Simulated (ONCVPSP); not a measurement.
**An ONCV potential for Ni, from input to tests**

Do these settings give a usable potential? It is generated, then checked for transferability, scattering, ghosts and hardness.

Method: ONCVPSP 4.0.1.1 (patched build), PBE, scalar-relativistic.

## (1) The atom and the settings

Typed settings, in words:

```
element                 : nickel (Ni, Z = 28)
type                    : optimised norm-conserving Vanderbilt (ONCV)
frozen core             : [Ne]
valence charge          : 18
reference configuration : 3s2 3p6 3d8 4s2
partial waves           : 3s+4s: rc 1.15 bohr, ncon 3, nbas 7, qcut 11 1/bohr, 2 projectors; 3p: rc 1.15 bohr, ncon 4, nbas 7, qcut 10.9 1/bohr, 3 projectors, debl 0.9 Ha; 3d: rc 1.70 bohr, ncon 4, nbas 9, qcut 7.7 1/bohr, 3 projectors, debl 3.4 Ha; f scattering state at 0.11 Ha: rc 1.80 bohr, ncon 4, nbas 9, qcut 6.7 1/bohr, 2 projectors, debl 2.1 Ha
local potential         : polynomial inside 0.75 bohr (lpopt 5, dvloc0 4 Ha)
core correction         : Teter function, fcfact 2, rcfact 1
```

The outer shells as boxes (Hund's rule for the drawing; the calculation is spin-unpolarised):

```
[Ne] core
3s [↑↓]
3p [↑↓][↑↓][↑↓]
3d [↑↓][↑↓][↑↓][↑ ][↑ ]
4s [↑↓]
```

The nodes and maxima of the atom's own shells, from an earlier all-electron run, set the scale for the radii.

All-electron outer shells of the reference configuration (PBE, scalar-relativistic, ld1.x):

```
shell  level (eV)  outermost node (bohr)  outermost maximum (bohr)
   2p     -844.68                      –                      0.16
   3s     -111.06                   0.30                      0.64
   3p      -71.39                   0.27                      0.65
   3d       -8.87                      –                      0.63
   4s       -5.64                   0.92                      2.24
   4p       -1.22                   1.00                      3.17
```

## (2) The generation run

Input file Ni.dat:

```
# ATOM AND REFERENCE CONFIGURATION
# atsym  z   nc   nv     iexc    psfile
  Ni 28.00    3    4        4      upf
#
#   n    l    f
    1    0    2.00
    2    0    2.00
    2    1    6.00
    3    0    2.00
    3    1    6.00
    3    2    8.00
    4    0    2.00
#
# PSEUDOPOTENTIAL AND OPTIMIZATION
# lmax
    3
#
#   l,   rc,      ep,       ncon, nbas, qcut
    0    1.15    0.00    3    7   11.00
    1    1.15    0.00    4    7   10.90
    2    1.70    0.00    4    9    7.70
    3    1.80    0.11    4    9    6.70
#
# LOCAL POTENTIAL
# lloc, lpopt,  rc(5),   dvloc0
    4    5    0.75    4.00
#
# VANDERBILT-KLEINMAN-BYLANDER PROJECTORs
# l, nproj, debl
    0    2    1.50
    1    3    0.90
    2    3    3.40
    3    2    2.10
#
# MODEL CORE CHARGE
# icmod, fcfact, rcfact
    3    2.00    1.00
#
# LOG DERIVATIVE ANALYSIS
# epsh1, epsh2, depsh
   -6.00    5.00    0.04
#
# OUTPUT GRID
# rlmax, drl
    6.00    0.01
#
# TEST CONFIGURATIONS
# ncnf
    4
# nvcnf
#   n    l    f
    4
    3    0    2.00
    3    1    6.00
    3    2    8.00
    4    0    1.00
#
    4
    3    0    2.00
    3    1    6.00
    3    2    8.00
    4    0    0.00
#
    4
    3    0    2.00
    3    1    6.00
    3    2    7.00
    4    0    0.00
#
    4
    3    0    2.00
    3    1    6.00
    3    2    7.00
    4    0    2.00
#
```

Command:

```sh
$ oncvpsp.x < Ni.dat > Ni.out
```

Output in Ni.out (without the consistency checks and plot data):

```text
ONCVPSP  (Optimized Norm-Conservinng Vanderbilt PSeudopotential)
scalar-relativistic version 4.0.1.1, modified

#   n    l    f        energy (Ha)
    1    0    2.00    -3.0179302E+02
    2    0    2.00    -3.6081658E+01
    2    1    6.00    -3.1041524E+01
    3    0    2.00    -4.0813551E+00
    3    1    6.00    -2.6234603E+00
    3    2    8.00    -3.2611809E-01
    4    0    2.00    -2.0737762E-01

Reference configufation results
  iterations    31
  all-electron total energy (Ha)   -1.52053716D+03

Begin loop to  construct optimized pseudo wave functions
and semi-local pseudopoentials for all angular momenta

Calculating optimized projector #   1

 for l=   0

    Fraction of norm inside rc  0.919945
    Optimizing pswf for qcut=  11.01 a_B^-1,  ecut=  60.58 Ha
    Residual kinetic energy error=  1.21D-06 Ha

    Energy error per electron        Cutoff
         Ha          eV             Ha
         0.01000     0.27211       30.50
         0.00100     0.02721       40.61
         0.00010     0.00272       48.47
         0.00001     0.00027       54.45

Calculating optimized projector #   2

 for l=   0

    Fraction of norm inside rc  0.031664
    Optimizing pswf for qcut=  11.01 a_B^-1,  ecut=  60.58 Ha
    Residual kinetic energy error=  3.65D-07 Ha

    Energy error per electron        Cutoff
         Ha          eV             Ha
         0.01000     0.27211       10.27
         0.00100     0.02721       33.65
         0.00010     0.00272       44.01
         0.00001     0.00027       51.71

WARNING wellstate: negative energy specified for n= 4 l=  1
WARNING scattering state with energy  0.25000000
WARNING will be used for the first projector

   Wellstate for l =  1  n =  4
     eigenvalue =   0.2500
     asymptotic potential =   0.7500
     half-point radius =  3.1439

   Wellstate for l =  1  n =  5
     eigenvalue =   1.1500
     asymptotic potential =   1.6500
     half-point radius =  3.9217

Calculating optimized projector #   1

 for l=   1

    Fraction of norm inside rc  0.880902
    Optimizing pswf for qcut=  10.90 a_B^-1,  ecut=  59.39 Ha
    Residual kinetic energy error=  2.12D-06 Ha

    Energy error per electron        Cutoff
         Ha          eV             Ha
         0.01000     0.27211       32.92
         0.00100     0.02721       41.59
         0.00010     0.00272       49.23
         0.00001     0.00027       55.37

Calculating optimized projector #   2

 for l=   1

    Fraction of norm inside rc  0.045093
    Optimizing pswf for qcut=  10.90 a_B^-1,  ecut=  59.39 Ha
    Residual kinetic energy error=  2.72D-07 Ha

    Energy error per electron        Cutoff
         Ha          eV             Ha
         0.01000     0.27211       24.64
         0.00100     0.02721       34.55
         0.00010     0.00272       42.99
         0.00001     0.00027       50.27

Calculating optimized projector #   3

 for l=   1

    Fraction of norm inside rc  0.035110
    Optimizing pswf for qcut=  10.90 a_B^-1,  ecut=  59.39 Ha
    Residual kinetic energy error=  2.51D-07 Ha

    Energy error per electron        Cutoff
         Ha          eV             Ha
         0.01000     0.27211       24.26
         0.00100     0.02721       34.26
         0.00010     0.00272       42.69
         0.00001     0.00027       50.01

   Wellstate for l =  2  n =  6
     eigenvalue =   3.0739
     asymptotic potential =   3.5739
     half-point radius =  3.9322

   Wellstate for l =  2  n =  7
     eigenvalue =   6.4739
     asymptotic potential =   6.9739
     half-point radius =  3.3617

Calculating optimized projector #   1

 for l=   2

    Fraction of norm inside rc  0.884876
    Optimizing pswf for qcut=   7.71 a_B^-1,  ecut=  29.70 Ha
    Residual kinetic energy error=  5.32D-04 Ha

    Energy error per electron        Cutoff
         Ha          eV             Ha
         0.01000     0.27211       24.60
         0.00100     0.02721       28.46
         0.00010     0.00272       84.34
         0.00001     0.00027      115.65

Calculating optimized projector #   2

 for l=   2

    Fraction of norm inside rc  0.132677
    Optimizing pswf for qcut=   7.71 a_B^-1,  ecut=  29.70 Ha
    Residual kinetic energy error=  3.95D-03 Ha

    Energy error per electron        Cutoff
         Ha          eV             Ha
         0.01000     0.27211       27.22
         0.00100     0.02721       58.02
         0.00010     0.00272      129.91
         0.00001     0.00027      152.89

Calculating optimized projector #   3

 for l=   2

    Fraction of norm inside rc  0.098702
    Optimizing pswf for qcut=   7.71 a_B^-1,  ecut=  29.70 Ha
    Residual kinetic energy error=  3.42D-02 Ha

    Energy error per electron        Cutoff
         Ha          eV             Ha
         0.01000     0.27211       33.79
         0.00100     0.02721       74.08
         0.00010     0.00272      147.91
         0.00001     0.00027      165.33

   Wellstate for l =  3  n =  4
     eigenvalue =   0.1100
     asymptotic potential =   0.6100
     half-point radius = 24.2246

   Wellstate for l =  3  n =  5
     eigenvalue =   2.2100
     asymptotic potential =   2.7100
     half-point radius =  3.8238

Calculating optimized projector #   1

 for l=   3

    Fraction of norm inside rc  0.000017
    Optimizing pswf for qcut=   6.70 a_B^-1,  ecut=  22.43 Ha
    Residual kinetic energy error=  7.39D-10 Ha

    Energy error per electron        Cutoff
         Ha          eV             Ha
         0.01000     0.27211        0.20
         0.00100     0.02721        0.38
         0.00010     0.00272        0.78
         0.00001     0.00027        1.98

Calculating optimized projector #   2

 for l=   3

    Fraction of norm inside rc  0.173837
    Optimizing pswf for qcut=   6.70 a_B^-1,  ecut=  22.43 Ha
    Residual kinetic energy error=  1.54D-04 Ha

    Energy error per electron        Cutoff
         Ha          eV             Ha
         0.01000     0.27211       12.04
         0.00100     0.02721       18.17
         0.00010     0.00272       23.57
         0.00001     0.00027       57.95

Construct Vanderbilt / Kleinmman-Bylander projectors

B matrix Hermiticity error, ll=   0
   1   2    4.1973E-04

  Orthonormal projector coefficients  1.7138E+01  2.4817E+00

B matrix Hermiticity error, ll=   1
   1   2    3.4472E-04
   1   3   -4.0285E-04
   2   3    3.1378E-05

  Orthonormal projector coefficients  9.5166E+00  2.6732E+00  5.1497E-01

B matrix Hermiticity error, ll=   2
   1   2    2.3843E-04
   1   3   -3.3754E-04
   2   3    1.8361E-04

  Orthonormal projector coefficients -1.7886E+01 -5.5359E+00 -3.2098E+00

B matrix Hermiticity error, ll=   3
   1   2    3.9319E-07

  Orthonormal projector coefficients -8.7029E+00 -2.4765E+00

Model core correction analysis
  based on d2Exc/dn_idn_j

d2excae - all-electron derivatives

   -4.366262D-02   -4.047965D-02   -2.932659D-02   -1.880464D-03
   -4.047985D-02   -3.883720D-02   -2.894607D-02   -2.235711D-03
   -2.932700D-02   -2.894630D-02   -2.657990D-02   -6.554948D-03
   -1.880311D-03   -2.235406D-03   -6.553522D-03   -3.205955D-02

d2excps - pseudofunction derivatives with no core correction

   -5.281038D-02   -4.560046D-02   -2.479617D-02   -2.660152D-03
   -4.560192D-02   -4.338179D-02   -2.594657D-02   -2.649275D-03
   -2.479631D-02   -2.594669D-02   -2.811245D-02   -6.137832D-03
   -2.660188D-03   -2.649039D-03   -6.136426D-03   -3.185321D-02

rms 2nd derivative error    3.709256E-03

rmatch, rhocmatch    0.3894   46.4522

Teter function model core charge with specified parameters

d2excps - pseudofunction derivatives with core correction

   -4.826312D-02   -4.489968D-02   -2.486592D-02   -2.360398D-03
   -4.489988D-02   -4.307124D-02   -2.593895D-02   -2.603965D-03
   -2.486611D-02   -2.593909D-02   -2.809583D-02   -6.143365D-03
   -2.360320D-03   -2.603733D-03   -6.141959D-03   -3.183339D-02

rms 2nd derivative error    2.952418E-03

Pseudoatom total energy -160.523578

Diagnostic tests using Vanderbilt-Kleinman-Bylander pseudopotentials
  1 or more projectors used as specified by nproj input data

   l    rcore       rmatch      e in        delta e   norm test  slope test

   0   1.1568373   1.1919613  -4.0813551   0.0000116   1.0002176   1.0002122
   0   1.1568373   1.1919613  -0.2073776   0.0000082   1.0000685   1.0000530

   1   1.1568373   1.1919613  -2.6234603   0.0000044   1.0001860   1.0002051
   1   1.1568373   1.1919613   0.2500000   0.0000659   1.0003963   1.0003963
   1   1.1568373   1.1919613   1.1500000   0.0000998   1.0004089   1.0004089

   2   1.7066364   1.7584536  -0.3261181  -0.0000027   1.0001046   1.0001115
   2   1.7066364   1.7584536   3.0738819   0.0000408   1.0001748   1.0001748
   2   1.7066364   1.7584536   6.4738819   0.0000352   1.0003405   1.0003405

   3   1.8010378   1.8557213   0.1100000   0.0000111   1.0000292   1.0000292
   3   1.8010378   1.8557213   2.2100000   0.0000324   1.0001492   1.0001492

 Testing for bound ghosts
   n   l    E NL Schr. Eq   E Basis Diag.   E Cutoff

   1   0       -4.081343       -4.081338    141.75
   2   0       -0.207369        0.023419    141.75

   2   1       -2.623456       -2.623399    226.81

   3   2       -0.326121       -0.325603    190.50

 Testing for highly-localized positive-energy ghosts
       l    <radius>/rc     E Basis Diag.   E Cutoff

Test configuration 0

   n   l     f        eae           eps        diff
   1   0  2.0000 -301.79302479
   2   0  2.0000  -36.08165790
   2   1  6.0000  -31.04152425
   3   0  2.0000   -4.08135507   -4.08134342    1.16D-05
   3   1  6.0000   -2.62346029   -2.62345585    4.44D-06
   3   2  8.0000   -0.32611809   -0.32612082   -2.73D-06
   4   0  2.0000   -0.20737762   -0.20736938    8.25D-06

    Total energies and differences
      AE_ref= -1.52053716D+03  AE_tst= -1.52053716D+03  dif=  0.00D+00
      PS_ref= -1.60523578D+02  PS_tst= -1.60523578D+02  dif=  0.00D+00
      PSP excitation error=  0.00D+00

Test configuration 1

   n   l     f        eae           eps        diff
   1   0  2.0000 -302.12970706
   2   0  2.0000  -36.41105929
   2   1  6.0000  -31.37153017
   3   0  2.0000   -4.41610021   -4.41779127   -1.69D-03
   3   1  6.0000   -2.95872329   -2.95990498   -1.18D-03
   3   2  8.0000   -0.65871516   -0.66048371   -1.77D-03
   4   0  1.0000   -0.48450941   -0.48431897    1.90D-04

    Total energies and differences
      AE_ref= -1.52053716D+03  AE_tst= -1.52019455D+03  dif=  3.43D-01
      PS_ref= -1.60523578D+02  PS_tst= -1.60181033D+02  dif=  3.43D-01
      PSP excitation error=  6.62D-05

Test configuration 2

   n   l     f        eae           eps        diff
   1   0  2.0000 -302.52322818
   2   0  2.0000  -36.79354193
   2   1  6.0000  -31.75492161
   3   0  2.0000   -4.80484065   -4.80995885   -5.12D-03
   3   1  6.0000   -3.34774717   -3.35156337   -3.82D-03
   3   2  8.0000   -1.04241554   -1.04721242   -4.80D-03

    Total energies and differences
      AE_ref= -1.52053716D+03  AE_tst= -1.51955692D+03  dif=  9.80D-01
      PS_ref= -1.60523578D+02  PS_tst= -1.59543512D+02  dif=  9.80D-01
      PSP excitation error=  1.76D-04

Test configuration 3

   n   l     f        eae           eps        diff
   1   0  2.0000 -303.27509033
   2   0  2.0000  -37.56643301
   2   1  6.0000  -32.52586860
   3   0  2.0000   -5.53382286   -5.52883268    4.99D-03
   3   1  6.0000   -4.06840434   -4.06369859    4.71D-03
   3   2  7.0000   -1.72953876   -1.71563824    1.39D-02

    Total energies and differences
      AE_ref= -1.52053716D+03  AE_tst= -1.51818005D+03  dif=  2.36D+00
      PS_ref= -1.60523578D+02  PS_tst= -1.58169163D+02  dif=  2.35D+00
      PSP excitation error=  2.70D-03

Test configuration 4

   n   l     f        eae           eps        diff
   1   0  2.0000 -302.39571931
   2   0  2.0000  -36.70881739
   2   1  6.0000  -31.66642388
   3   0  2.0000   -4.67362219   -4.66194832    1.17D-02
   3   1  6.0000   -3.20901234   -3.19920244    9.81D-03
   3   2  7.0000   -0.88201478   -0.86499806    1.70D-02
   4   0  2.0000   -0.55095517   -0.55220218   -1.25D-03

    Total energies and differences
      AE_ref= -1.52053716D+03  AE_tst= -1.51994477D+03  dif=  5.92D-01
      PS_ref= -1.60523578D+02  PS_tst= -1.59938067D+02  dif=  5.86D-01
      PSP excitation error=  6.88D-03
```

Wall time 8.2 s (1 thread of Neoverse-N1, shared host).

The projector energies used in the p channel were -2.623, 0.250, 1.150 Ha; the program set a typed value aside.

All-electron and pseudo partial waves u(r) = r·R(r), from the program's wave files:

```
r (bohr)    3s AE   3s PS
   0.090  -0.2417  0.2100
   0.180  -0.6821  0.4252
   0.270  -0.2230  0.6431
   0.360   0.4349  0.8510
   0.450   0.9378  1.0275
   0.540   1.2126  1.1502
   0.630   1.2987  1.2045
   0.720   1.2590  1.1878
   0.810   1.1495  1.1112
   0.900   1.0090  0.9943
   0.990   0.8621  0.8585
   1.080   0.7223  0.7219
   1.170   0.5967  0.5965
   1.260   0.4875  0.4874
   1.350   0.3950  0.3949
   1.440   0.3179  0.3179
   1.530   0.2545  0.2545
   1.620   0.2030  0.2029
   1.710   0.1612  0.1612
   1.800   0.1277  0.1277
   1.890   0.1009  0.1009
   1.980   0.0796  0.0796
   2.070   0.0626  0.0626
   2.160   0.0492  0.0492
   2.250   0.0387  0.0386
   2.340   0.0303  0.0303
```

Densities times 4π (e/bohr³); a dash where the program caps the true core:

```
r (bohr)  pseudo valence  true core  model core
   0.090           14.85          –       78.39
   0.270           34.08          –       18.75
   0.450           47.34      16.66      0.5728
   0.630           43.22     0.7319    0.001728
   0.810           29.49    0.03102   4.289e-05
   0.990           15.98   0.001325   1.418e-06
   1.170           7.275  5.807e-05           0
   1.350           3.111  2.616e-06           0
   1.530           1.517  1.133e-07           0
   1.710          0.8982          0           0
   1.890          0.5857          0           0
   2.070          0.4061          0           0
   2.250          0.2931          0           0
```

## (3) Transferability, from the output's test configurations

The tests as a table, with energies relative to 3s2 3p6 3d8 4s2.

| valence configuration | charge | ΔE all-electron (eV) | error AE − PS (meV) |
| --- | --- | --- | --- |
| 3s2 3p6 3d8 4s1 | +1 | 9.323 | +1.8 |
| 3s2 3p6 3d8 4s0 | +2 | 26.674 | +4.8 |
| 3s2 3p6 3d7 4s0 | +3 | 64.140 | +73 |
| 3s2 3p6 3d7 4s2 | +1 | 16.120 | +187 |

## (4) Does it scatter like the atom?

Taken from the files of the generation run. The phase is arctan(r·R′/R) of the radial function R, unwrapped, with energies in Ha. A pole is an energy at which the radial function vanishes at the test radius. The pseudo phase is shifted by a multiple of π to meet the all-electron one at the reference energy. Levels narrower than the energy grid can be missing from the poles. The last column is the largest difference on the grid between −0.5 and +0.5 Ha.

| channel | radius (bohr) | reference (Ha) | poles AE | poles PS | window around the reference with phases within 0.05 rad (Ha) | largest difference near zero (rad) |
| --- | --- | --- | --- | --- | --- | --- |
| s | 1.17 | -0.21 | -3.05 | -3.05 | the whole range | 0.000 |
| p | 1.17 | -2.62 | -1.43 | -1.43 | the whole range | 0.000 |
| d | 1.73 | -0.33 | -0.04 | -0.04 | the whole range | 0.000 |
| f | 1.82 | 0.11 | 4.59 | 4.51 | the whole range | 0.000 |

Phases (rad) along the scan:

```
E (Ha)    d AE    d PS    s AE    s PS
 -5.96   1.373   1.372   0.719   0.718
 -5.40   1.361   1.361   0.199   0.199
 -4.84   1.347   1.346  -0.670  -0.670
 -4.28   1.330   1.329  -1.195  -1.195
 -3.72   1.308   1.308  -1.427  -1.427
 -3.16   1.280   1.279  -1.552  -1.552
 -2.60   1.240   1.239  -1.635  -1.635
 -2.04   1.178   1.177  -1.698  -1.698
 -1.48   1.060   1.059  -1.754  -1.754
 -0.92   0.687   0.686  -1.807  -1.807
 -0.36  -1.119  -1.119  -1.864  -1.864
  0.20  -1.730  -1.730  -1.929  -1.929
  0.76  -2.011  -2.011  -2.009  -2.009
  1.32  -2.457  -2.459  -2.115  -2.115
  1.88  -3.405  -3.406  -2.265  -2.266
  2.44  -4.109  -4.109  -2.489  -2.490
  3.00  -4.385  -4.385  -2.822  -2.825
  3.56  -4.518  -4.518  -3.251  -3.257
  4.12  -4.599  -4.599  -3.656  -3.663
  4.68  -4.657  -4.657  -3.948  -3.955
```

## (5) Convergence and ghost test

Read off the output, the cutoffs (Ha) at which the residual kinetic energy of the hardest occupied pseudo-wave falls to 1 and 0.1 mHa per electron: 42 Ha and 84 Ha.

The program's own ghost test: no bound ghost flagged; no localised positive-energy state flagged.

Cutoff (Ha) at which the first wave of each channel reaches a given error (Ha per electron):

```
  error     s     p      d    f
1.0e-02  30.5  32.9   24.6  0.2
3.2e-03  36.2  37.5   26.4  0.3
1.0e-03  40.6  41.6   28.5  0.4
3.2e-04  45.0  45.8   37.5  0.5
1.0e-04  48.5  49.2   84.3  0.8
3.2e-05  51.6  52.3  105.1  1.3
1.0e-05  54.4  55.4  115.6  2.0
```

## (6) What came out

| quantity | value |
| --- | --- |
| cutoffs for 1 and 0.1 mHa per electron, occupied waves | 42 Ha and 84 Ha |
| bound ghosts | none found |
| GHOST(+) flags | none at low energy |
| largest test error (AE − PS) | +187 meV, for 3s2 3p6 3d7 4s2 |
| largest phase difference near zero energy, channels read | 0.000 rad |
| rms error of d²Exc/dn², without and with the model core | 3.71 and 2.95 mHa |
| projector energies reset by the program | p: -2.623, 0.250, 1.150 Ha |

By total energies transferability is poor: the largest error is 187 meV on 16.1 eV, for 3s2 3p6 3d7 4s2. The potential is hard: the looser tolerance needs 42 Ha. No bound ghost shows below the valence levels. Near zero energy the phases of the channels with partial waves agree within 0.001 rad.
